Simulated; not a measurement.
# Cu2Te (antifluorite type): from bands to localised orbitals, part 2 of 3

Where do the localised orbitals of Cu2Te (antifluorite type) sit, how far are they spread, and how do the settings change that? Plan: PBE, anion s p, 6×6×6; PBE, anion s p, 4×4×4; PBE, anion p, 6×6×6; PBE, metal d and anion p, 6×6×6; PBE, metal d, 6×6×6; r2SCAN, anion s p, 6×6×6; HSE06, anion s p, 6×6×6; HSE06, anion p, 6×6×6 (level, trial orbitals, Wannier mesh).

Plane waves, PAW; no spin polarisation; no spin-orbit coupling unless a run is so named. The steps go on from the part before.

### 5 PBE, metal d and anion p, 6×6×6

input.yaml reads:

```yaml
crystal:
  lattice:
    - [0.0, 3.0595730744, 3.0595730744]
    - [3.0595730744, 0.0, 3.0595730744]
    - [3.0595730744, 3.0595730744, 0.0]
  atoms:
    - { symbol: Te, position: [0.0, 0.0, 0.0] }
    - { symbol: Cu, position: [0.25, 0.25, 0.25] }
    - { symbol: Cu, position: [0.75, 0.75, 0.75] }
kpoints:
  mp_grid: { grid: [6, 6, 6] }
  band_path:
    path:
      - [[0.0, 0.0, 0.0], [0.5, 4.371639853435e-35, 0.5], [0.625, 0.25, 0.625]]
      - [[0.375, 0.375, 0.75], [0.0, 0.0, 0.0], [0.5, 0.5, 0.5], [0.5, 0.25, 0.75], [0.5, 4.371639853435e-35, 0.5]]
    npoints: 10
hamiltonian:
  xc: pbe
scf:
  occupations: { method: fermi_dirac, width: 0.02 }
  n_extra_bands: 6
output:
  forces: false
  stress: false
  eigenvalues: true
  wannier:
    kmesh: [6, 6, 6]
    projections: [{ species: Cu, l: d, shell: 3 }, { species: Te, l: p, shell: 5 }]
    minimise: true
    write_hr: true
    conv_tol: 1.0e-08
    max_iter: 3000
```

Launch:

```sh
> dft run input.yaml --threads 4 --pin off --max-ram 3686MiB --backend cpu --events-out ev --progress --plain --runs-dir out
```

The program printed:

```text
Warning: RAYON_NUM_THREADS=4 ignored (pool sized by the plan → 4); use --threads N
scf.n_extra_bands = 6 over 27 filled bands (N_el = 54.0): the run solves 33 bands
Engine: dft, aarch64-unknown-linux-gnu
Pseudopotentials: kind: paw
Pseudopotential: Te, paw, valence charge 16, recommended cutoff 420 eV (normal), Te.paw
Pseudopotential: Cu, paw, valence charge 19, recommended cutoff 420 eV (normal), Cu.paw
Functional definition: PBE
  parameter kappa = 0.804
  parameter beta = 0.06672455060314922
  exchange = pbe_x(kappa = kappa, mu = beta*pi^2/3)
  correlation = pbe_c(beta = beta)
Crystal: 3 atoms, lattice volume = 57.281 Å³
Basis set: ecut = 420 eV, 1139 PW (Γ)
Bands: 33, of which v1, the nominal top of the filled ones, is band 27 counted from 1 (26 counted from 0)
Symmetry: 48 space group operations
Space group: Fm-3m (ITA 225), of the structure as read, at distance tolerance 3.9e-5 Å
k-points: 16 of 216
Non-local potential: Te, projectors of the file, l = 0: 2, l = 1: 2, l = 2: 2, l = 3: 2
Non-local potential: Cu, projectors of the file, l = 0: 3, l = 1: 2, l = 2: 3, l = 3: 1
PAW form: soft (Blöchl's): semilocal exchange-correlation on the pseudo side does not see the compensation charge
PAW one-centre angular grid: Te, 590 points (default); XC on 64 Gauss nodes
PAW one-centre angular grid: Cu, 590 points (default); XC on 64 Gauss nodes
Initial density: superposition of atomic densities (neutral atoms: chi_scale 0, normalization atom), corrected by the library's trained network
Initial wavefunctions: pseudopotential atomic-orbital guess
Functional: x = pbe(κ = 0.804, μ = 0.2195149727645171), c = pbe(β = 0.06672455060314922)
SCF iter   1: F=—  HF=-20229.907820 eV  |F-HF|=—  |Δ(HF+E_count)|=         —  Δρ=1.94e-3  dr2=1.37e-3  ethr=1.77e-3  ⟨swp⟩=5.8  Hψ=2109  notcnv=0
preconditioner: auto → none  [insulator: Δε(μ)=0.127 eV  Ē_g=8.873 eV  σ=0.020 eV  W_gap=0.53  n_scr=14 (ndim 8)  ℏωp=26.0 eV  f_vac=0.084  D(μ)=0.53/eV (n_scr^D=0)  ε∞_Penn≈9.6]
SCF iter   2: F=—  HF=-20229.907974 eV  |F-HF|=—  |Δ(HF+E_count)|=   1.54e-4  Δρ=2.66e-3  dr2=2.65e-3  ethr=2.54e-6  ⟨swp⟩=2.6  Hψ=1285  notcnv=0  defer=24
SCF iter   3: F=—  HF=-20229.907521 eV  |F-HF|=—  |Δ(HF+E_count)|=   4.54e-4  Δρ=6.95e-4  dr2=1.73e-4  ethr=2.54e-6  ⟨swp⟩=2.1  Hψ=809  notcnv=0  defer=24
SCF iter   4: F=—  HF=-20229.907666 eV  |F-HF|=—  |Δ(HF+E_count)|=   1.45e-4  Δρ=1.70e-4  dr2=1.25e-5  ethr=3.21e-7  ⟨swp⟩=2.0  Hψ=762  notcnv=0  defer=24
SCF iter   5: F=—  HF=-20229.907675 eV  |F-HF|=—  |Δ(HF+E_count)|=   9.16e-6  Δρ=3.61e-5  dr2=4.90e-7  ethr=2.31e-8  ⟨swp⟩=2.0  Hψ=720  notcnv=0  defer=24
SCF iter   6: F=-20229.907676 eV  HF=-20229.907676 eV  |F-HF|=8.63e-9  |Δ(HF+E_count)|=   5.09e-7  Δρ=8.38e-6  dr2=3.27e-8  ethr=1.85e-10  ⟨swp⟩=6.6  Hψ=1730  notcnv=0
SCF 1 converged in 6 iterations: F = -20229.907676 eV  dr2 = 3.27e-8
NSCF: frozen V_eff on 62 k-points
NSCF: frozen V_eff on 19 k-points
the Wannier pass solved 19 of the 216 points of its mesh, and has the states at the others by symmetry: states obtained by the crystal's operations at points that were solved too leave a residual of 5.13e-13 eV (read by the count's bands and the next), within 4.17e-6 eV
NSCF: frozen V_eff on 19 k-points
the Wannier pass solved 19 of the 216 points of its mesh, and has the states at the others by symmetry: states obtained by the crystal's operations at points that were solved too leave a residual of 5.97e-13 eV (read by the count's bands and the next), within 4.17e-6 eV
SCF converged after 6 iterations
Free energy (F): -20229.907676 eV
Harris-Foulkes:  -20229.907676 eV  (|F-HF|=8.63e-9)
Internal energy: -20229.907049 eV  (E = F + TS)
E sigma→0 (E₀):  -20229.907362 eV
Entropy (-TS):   -0.000627 eV (-0.209 meV/atom)
Fermi energy:    12.926360 eV
--- Per-component energies (eV) ---
  E_band       = -1090.891898
  E_kinetic    = 782.654118
  E_local      = -10978.672883  (includes V_loc(G=0)·N_el)
  E_nonlocal   = 490.755018
  E_hartree    = 5132.962159
  E_xc         = -300.908694
  E_vxc        = -332.077083  (∫ρ·V_xc dr)
  E_paw        = -8007.692353  (= ΣΔE_a)
  E_vpaw       = -1319.462217  (= ΣTr[D̂ρ^β])
  E_aug_tail   = 0.000458  (compensation charges beyond the density's cutoff)
  E_ewald      = -7349.004871
  E_smearing   = -0.000627  (= −TS)
  E_closure    = 0.000000  (closes the sum)
  Σ components = -20229.907676   (vs F -20229.907676, Δ=0.00e0)
--- Band table (eV; the first three rows and the last of 16) ---
  k-point 0: bands = ["-99.9184", "-99.9175", "-57.3228", "-57.3228", "-57.3228", "-57.3177", "-57.3177", "-57.3177", "-24.9634", "-24.9634", "-24.9634", "-24.9483", "-24.9483", "-0.8024", "7.8997", "7.8997", "7.8997", "9.1520", "9.1520", "10.0828", "10.0828", "10.0828", "10.4055", "10.4055", "12.7876", "12.9911", "12.9911", "12.9911", "15.1524", "15.1524", "15.1524", "17.1965", "20.5602"]
  k-point 1: bands = ["-99.9183", "-99.9176", "-57.3225", "-57.3225", "-57.3225", "-57.3181", "-57.3181", "-57.3181", "-24.9634", "-24.9632", "-24.9632", "-24.9482", "-24.9482", "-0.6035", "7.4390", "7.9407", "7.9407", "9.2136", "9.2136", "9.9886", "10.0254", "10.0254", "10.2851", "10.2851", "11.3034", "12.6212", "12.6212", "13.4105", "15.7427", "15.7752", "15.7752", "18.6180", "19.5876"]
  k-point 2: bands = ["-99.9182", "-99.9178", "-57.3216", "-57.3216", "-57.3216", "-57.3190", "-57.3190", "-57.3190", "-24.9634", "-24.9627", "-24.9627", "-24.9481", "-24.9481", "-0.1337", "6.3855", "8.0264", "8.0264", "9.3974", "9.3974", "9.7926", "9.8684", "9.8684", "10.0142", "10.0142", "10.2288", "12.2263", "12.2263", "13.0479", "16.2294", "16.2294", "18.0776", "18.4225", "20.1031"]
  k-point 15: bands = ["-99.9180", "-99.9179", "-57.3237", "-57.3234", "-57.3218", "-57.3188", "-57.3172", "-57.3170", "-24.9639", "-24.9624", "-24.9616", "-24.9485", "-24.9475", "0.5069", "6.0909", "7.2093", "8.0801", "9.3434", "9.3798", "9.3809", "9.7869", "9.8828", "9.8927", "10.0351", "10.0985", "10.5869", "10.5952", "14.6974", "15.4410", "17.9784", "18.4859", "21.8619", "22.4311"]
Wannier search: line search 1 of at most 3000: gauge-dependent spread (as the search counts it) 1.4359637 Å², largest recent change 1.4e-1 Å² and fall left 1.3e-4 Å² against conv_tol 1.0e-8 Å², 0 stops escaped
WARN: <dir> 684 periodic images of 684 elements of H(R) lie 4.88e-4 to 1.95e-3 Å beyond their element's nearest image, near the 9.77e-4 Å window within which an element is shared among its images; whether they share it moves the interpolated H(k) by 6.1e-3 eV (Frobenius norm, root mean square over the Brillouin zone); at the model's own mesh points H(k) does not change
```

It took 4.9 s on 4 threads of Arm Neoverse V1, shared host; peak memory 0.5 GiB.

wannier.win names the bands that the functions span: 15-17, combinations of 18-28 (counted from 1; 27 are filled by count, though the bands overlap). Combinations are drawn from entangled bands, so such a model needn't follow any one band.

The head of wannier.spreads.toml:

```toml
omega_i_ang2 = 15.27528122721219
omega_d_ang2 = 0.002896253662430129
omega_od_ang2 = 1.313974290025955
omega_total_ang2 = 16.592151770900575
least_projectability = 0.7126022629964857
b_vectors_match_mmn = true
n_iter = 35
converged = true
rejected_fitted_steps = 0
```

The functions (centres in Å, on-site energies from the highest level of the last filled band):

```tsv
n	x	y	z	spread (Å²)	on-site (eV)	nearest atoms	distance (Å)
1	1.530	1.530	1.565	0.641	-3.207	Cu2	0.04
2	1.538	1.561	1.521	0.642	-3.205	Cu2	0.03
3	1.522	1.498	1.521	0.642	-3.205	Cu2	0.03
4	1.498	1.522	1.521	0.642	-3.205	Cu2	0.03
5	1.561	1.537	1.521	0.642	-3.205	Cu2	0.03
6	4.597	4.581	4.558	0.642	-3.205	Cu3	0.03
7	4.589	4.625	4.589	0.641	-3.207	Cu3	0.04
8	4.558	4.581	4.597	0.642	-3.205	Cu3	0.03
9	4.621	4.581	4.582	0.642	-3.205	Cu3	0.03
10	4.582	4.581	4.621	0.642	-3.205	Cu3	0.03
11	0.000	0.000	0.000	3.391	-4.622	Te1	0.00
12	0.000	0.000	0.000	3.391	-4.622	Te1	0.00
13	0.000	0.000	0.000	3.391	-4.622	Te1	0.00
```

The largest hoppings ⟨m, 0|H|n, R⟩, one of each Hermitian pair (signs follow the phases of the functions):

```tsv
m	n	R	distance (Å)	t (eV)
11	11	0 1 0	4.33	0.585
12	12	1 -1 0	4.33	0.585
13	13	0 1 -1	4.33	0.585
3	13	0 0 0	2.62	-0.397
8	12	1 1 0	2.62	0.397
6	13	0 1 1	2.62	-0.397
5	11	0 0 1	2.62	-0.397
4	12	1 0 0	2.64	0.393
```

Interpolated bands at the corners of the path, eV from the highest level of the last filled band (the lowest 5 left out):

```tsv
point	e6	e7	e8	e9	e10	e11	e12	e13
Γ	-2.91	-2.91	-2.91	-2.59	-2.59	0.00	0.00	0.00
X	-3.67	-3.17	-3.17	-2.89	-2.73	-2.73	-2.60	-2.41
U	-3.54	-3.18	-3.13	-3.05	-2.98	-2.96	-2.37	-2.06
K	-3.54	-3.18	-3.13	-3.05	-2.98	-2.96	-2.37	-2.05
Γ	-2.91	-2.91	-2.91	-2.59	-2.59	0.00	0.00	0.00
L	-3.28	-3.23	-3.23	-3.21	-3.21	-3.10	-0.89	-0.89
W	-3.56	-3.20	-3.20	-3.06	-3.00	-2.94	-2.39	-2.39
X	-3.67	-3.17	-3.17	-2.89	-2.73	-2.73	-2.60	-2.41
```

Along the path each interpolated band stays within 0.05, 0.03, 0.01, 0.01, 0.01, 0.01, 0.01, 0.01, 0.00, 0.01, 0.25, 0.11 and so on, 0.05 at most for the rest, eV of the nearest computed level, from the lowest band up.

### 6 PBE, metal d, 6×6×6

input.yaml, as its differences from that of step 5:

```diff
@@ -27,3 +27,3 @@
     kmesh: [6, 6, 6]
-    projections: [{ species: Cu, l: d, shell: 3 }, { species: Te, l: p, shell: 5 }]
+    projections: [{ species: Cu, l: d, shell: 3 }]
     minimise: true
```

Launch:

```sh
> dft run input.yaml --threads 4 --pin off --max-ram 3686MiB --backend cpu --events-out ev --progress --plain --runs-dir out
```

The program printed:

```text
Warning: RAYON_NUM_THREADS=4 ignored (pool sized by the plan → 4); use --threads N
scf.n_extra_bands = 6 over 27 filled bands (N_el = 54.0): the run solves 33 bands
[... 9 set-up lines as earlier in the session ...]
Crystal: 3 atoms, lattice volume = 57.281 Å³
Basis set: ecut = 420 eV, 1139 PW (Γ)
Bands: 33, of which v1, the nominal top of the filled ones, is band 27 counted from 1 (26 counted from 0)
[... 2 set-up lines as earlier in the session ...]
k-points: 16 of 216
[... 8 set-up lines as earlier in the session ...]
SCF iter   1: F=—  HF=-20229.907820 eV  |F-HF|=—  |Δ(HF+E_count)|=         —  Δρ=1.94e-3  dr2=1.37e-3  ethr=1.77e-3  ⟨swp⟩=5.8  Hψ=2109  notcnv=0
preconditioner: auto → none  [insulator: Δε(μ)=0.127 eV  Ē_g=8.873 eV  σ=0.020 eV  W_gap=0.53  n_scr=14 (ndim 8)  ℏωp=26.0 eV  f_vac=0.084  D(μ)=0.53/eV (n_scr^D=0)  ε∞_Penn≈9.6]
SCF iter   2: F=—  HF=-20229.907974 eV  |F-HF|=—  |Δ(HF+E_count)|=   1.54e-4  Δρ=2.66e-3  dr2=2.65e-3  ethr=2.54e-6  ⟨swp⟩=2.6  Hψ=1285  notcnv=0  defer=24
SCF iter   3: F=—  HF=-20229.907521 eV  |F-HF|=—  |Δ(HF+E_count)|=   4.54e-4  Δρ=6.95e-4  dr2=1.73e-4  ethr=2.54e-6  ⟨swp⟩=2.1  Hψ=809  notcnv=0  defer=24
SCF iter   4: F=—  HF=-20229.907666 eV  |F-HF|=—  |Δ(HF+E_count)|=   1.45e-4  Δρ=1.70e-4  dr2=1.25e-5  ethr=3.21e-7  ⟨swp⟩=2.0  Hψ=762  notcnv=0  defer=24
SCF iter   5: F=—  HF=-20229.907675 eV  |F-HF|=—  |Δ(HF+E_count)|=   9.16e-6  Δρ=3.61e-5  dr2=4.90e-7  ethr=2.31e-8  ⟨swp⟩=2.0  Hψ=720  notcnv=0  defer=24
SCF iter   6: F=-20229.907676 eV  HF=-20229.907676 eV  |F-HF|=8.63e-9  |Δ(HF+E_count)|=   5.09e-7  Δρ=8.38e-6  dr2=3.27e-8  ethr=1.85e-10  ⟨swp⟩=6.6  Hψ=1730  notcnv=0
SCF 1 converged in 6 iterations: F = -20229.907676 eV  dr2 = 3.27e-8
NSCF: frozen V_eff on 62 k-points
NSCF: frozen V_eff on 19 k-points
the Wannier pass solved 19 of the 216 points of its mesh, and has the states at the others by symmetry: states obtained by the crystal's operations at points that were solved too leave a residual of 5.13e-13 eV (read by the count's bands and the next), within 4.17e-6 eV
SCF converged after 6 iterations
Free energy (F): -20229.907676 eV
Harris-Foulkes:  -20229.907676 eV  (|F-HF|=8.63e-9)
Internal energy: -20229.907049 eV  (E = F + TS)
E sigma→0 (E₀):  -20229.907362 eV
Entropy (-TS):   -0.000627 eV (-0.209 meV/atom)
Fermi energy:    12.926360 eV
--- Per-component energies (eV) ---
  E_band       = -1090.891898
  E_kinetic    = 782.654118
  E_local      = -10978.672883  (includes V_loc(G=0)·N_el)
  E_nonlocal   = 490.755018
  E_hartree    = 5132.962159
  E_xc         = -300.908694
  E_vxc        = -332.077083  (∫ρ·V_xc dr)
  E_paw        = -8007.692353  (= ΣΔE_a)
  E_vpaw       = -1319.462217  (= ΣTr[D̂ρ^β])
  E_aug_tail   = 0.000458  (compensation charges beyond the density's cutoff)
  E_ewald      = -7349.004871
  E_smearing   = -0.000627  (= −TS)
  E_closure    = 0.000000  (closes the sum)
  Σ components = -20229.907676   (vs F -20229.907676, Δ=0.00e0)
--- Band table (eV; the first three rows and the last of 16) ---
  k-point 0: bands = ["-99.9184", "-99.9175", "-57.3228", "-57.3228", "-57.3228", "-57.3177", "-57.3177", "-57.3177", "-24.9634", "-24.9634", "-24.9634", "-24.9483", "-24.9483", "-0.8024", "7.8997", "7.8997", "7.8997", "9.1520", "9.1520", "10.0828", "10.0828", "10.0828", "10.4055", "10.4055", "12.7876", "12.9911", "12.9911", "12.9911", "15.1524", "15.1524", "15.1524", "17.1965", "20.5602"]
  k-point 1: bands = ["-99.9183", "-99.9176", "-57.3225", "-57.3225", "-57.3225", "-57.3181", "-57.3181", "-57.3181", "-24.9634", "-24.9632", "-24.9632", "-24.9482", "-24.9482", "-0.6035", "7.4390", "7.9407", "7.9407", "9.2136", "9.2136", "9.9886", "10.0254", "10.0254", "10.2851", "10.2851", "11.3034", "12.6212", "12.6212", "13.4105", "15.7427", "15.7752", "15.7752", "18.6180", "19.5876"]
  k-point 2: bands = ["-99.9182", "-99.9178", "-57.3216", "-57.3216", "-57.3216", "-57.3190", "-57.3190", "-57.3190", "-24.9634", "-24.9627", "-24.9627", "-24.9481", "-24.9481", "-0.1337", "6.3855", "8.0264", "8.0264", "9.3974", "9.3974", "9.7926", "9.8684", "9.8684", "10.0142", "10.0142", "10.2288", "12.2263", "12.2263", "13.0479", "16.2294", "16.2294", "18.0776", "18.4225", "20.1031"]
  k-point 15: bands = ["-99.9180", "-99.9179", "-57.3237", "-57.3234", "-57.3218", "-57.3188", "-57.3172", "-57.3170", "-24.9639", "-24.9624", "-24.9616", "-24.9485", "-24.9475", "0.5069", "6.0909", "7.2093", "8.0801", "9.3434", "9.3798", "9.3809", "9.7869", "9.8828", "9.8927", "10.0351", "10.0985", "10.5869", "10.5952", "14.6974", "15.4410", "17.9784", "18.4859", "21.8619", "22.4311"]
Wannier search: line search 1 of at most 3000: gauge-dependent spread (as the search counts it) 0.3464816 Å², largest recent change 2.0e-2 Å² and fall left 3.7e-6 Å² against conv_tol 1.0e-8 Å², 0 stops escaped
WARN: <dir> 114 periodic images of 114 elements of H(R) lie 4.88e-4 to 1.95e-3 Å beyond their element's nearest image, near the 9.77e-4 Å window within which an element is shared among its images; whether they share it moves the interpolated H(k) by 1.5e-2 eV (Frobenius norm, root mean square over the Brillouin zone); at the model's own mesh points H(k) does not change
```

It took 3 s on 4 threads of Arm Neoverse V1, shared host; peak memory 0.42 GiB.

wannier.win, as written (k points left out):

```
! dft wannier90 interface
! projections by site (counted from 0) and shell: 1 3D, 2 3D
! states of the run's bands (counted from 1): combinations of 15-27
! their least projectability: 0.7702
num_bands = 10
num_wann  = 10
num_iter  = 2000
conv_tol = 1e-8
conv_window = 5
guiding_centres = true
write_hr = true

begin unit_cell_cart
Ang
  0.0  3.0595730744  3.0595730744
  3.0595730744  0.0  3.0595730744
  3.0595730744  3.0595730744  0.0
end unit_cell_cart

begin atoms_frac
Te  0.0  0.0  0.0
Cu  0.25  0.25  0.25
Cu  0.75  0.75  0.75
end atoms_frac

mp_grid = 6 6 6
```

wannier.win names the bands that the functions span: combinations of 15-27 (counted from 1; 27 are filled by count, though the bands overlap). Combinations are drawn from entangled bands, so such a model needn't follow any one band.

The head of wannier.spreads.toml:

```toml
omega_i_ang2 = 11.00057532267192
omega_d_ang2 = 0.0137421782674855
omega_od_ang2 = 0.30879110426586676
omega_total_ang2 = 11.323108605205274
least_projectability = 0.7701599117579656
b_vectors_match_mmn = true
n_iter = 75
converged = true
rejected_fitted_steps = 2
```

The functions (centres in Å, on-site energies from the highest level of the last filled band):

```tsv
n	x	y	z	spread (Å²)	on-site (eV)	nearest atoms	distance (Å)
1	1.535	1.532	1.572	1.123	-3.260	Cu2	0.04
2	1.538	1.492	1.521	1.132	-3.262	Cu2	0.04
3	1.488	1.532	1.524	1.124	-3.260	Cu2	0.04
4	1.533	1.569	1.526	1.132	-3.262	Cu2	0.04
5	1.554	1.524	1.506	1.150	-3.266	Cu2	0.03
6	4.581	4.581	4.551	1.132	-3.262	Cu3	0.04
7	4.584	4.631	4.591	1.124	-3.260	Cu3	0.04
8	4.631	4.584	4.591	1.124	-3.260	Cu3	0.04
9	4.565	4.566	4.584	1.150	-3.266	Cu3	0.03
10	4.586	4.586	4.629	1.132	-3.262	Cu3	0.04
```

The largest hoppings ⟨m, 0|H|n, R⟩, one of each Hermitian pair (signs follow the phases of the functions):

```tsv
m	n	R	distance (Å)	t (eV)
10	1	1 1 0	3.06	0.119
7	4	0 1 0	3.06	-0.119
10	1	0 0 1	3.06	0.118
7	4	1 0 1	3.06	-0.118
8	5	1 0 0	3.08	0.097
9	3	1 0 0	3.08	0.096
8	5	0 1 1	3.04	0.095
9	3	0 1 1	3.04	0.094
8	5	0 0 1	3.09	0.088
9	3	1 0 1	3.09	0.087
10	5	0 1 0	3.06	0.087
9	4	1 1 0	3.06	0.087
8	3	1 0 0	3.14	-0.083
6	2	0 0 1	3.03	-0.082
```

Interpolated bands at the corners of the path, eV from the highest level of the last filled band (the lowest 2 left out):

```tsv
point	e3	e4	e5	e6	e7	e8	e9	e10
Γ	-5.09	-3.84	-3.84	-2.91	-2.91	-2.91	-2.59	-2.59
X	-3.67	-3.17	-3.17	-2.89	-2.83	-2.83	-2.60	-2.55
U	-3.50	-3.29	-3.15	-3.08	-3.00	-2.95	-2.85	-2.55
K	-3.53	-3.29	-3.14	-3.09	-3.03	-2.97	-2.85	-2.53
Γ	-5.09	-3.84	-3.84	-2.91	-2.91	-2.91	-2.59	-2.59
L	-3.39	-3.39	-3.28	-3.23	-3.23	-3.21	-3.21	-3.10
W	-3.54	-3.19	-3.10	-3.08	-2.93	-2.89	-2.35	-2.34
X	-3.67	-3.17	-3.17	-2.89	-2.83	-2.83	-2.60	-2.55
```

Along the path each interpolated band stays within 0.62, 0.69, 0.57, 0.16, 0.27, 0.14, 0.14, 0.07, 0.25, 0.34 eV of the nearest computed level, from the lowest band up.

[end of part 2 of 3]
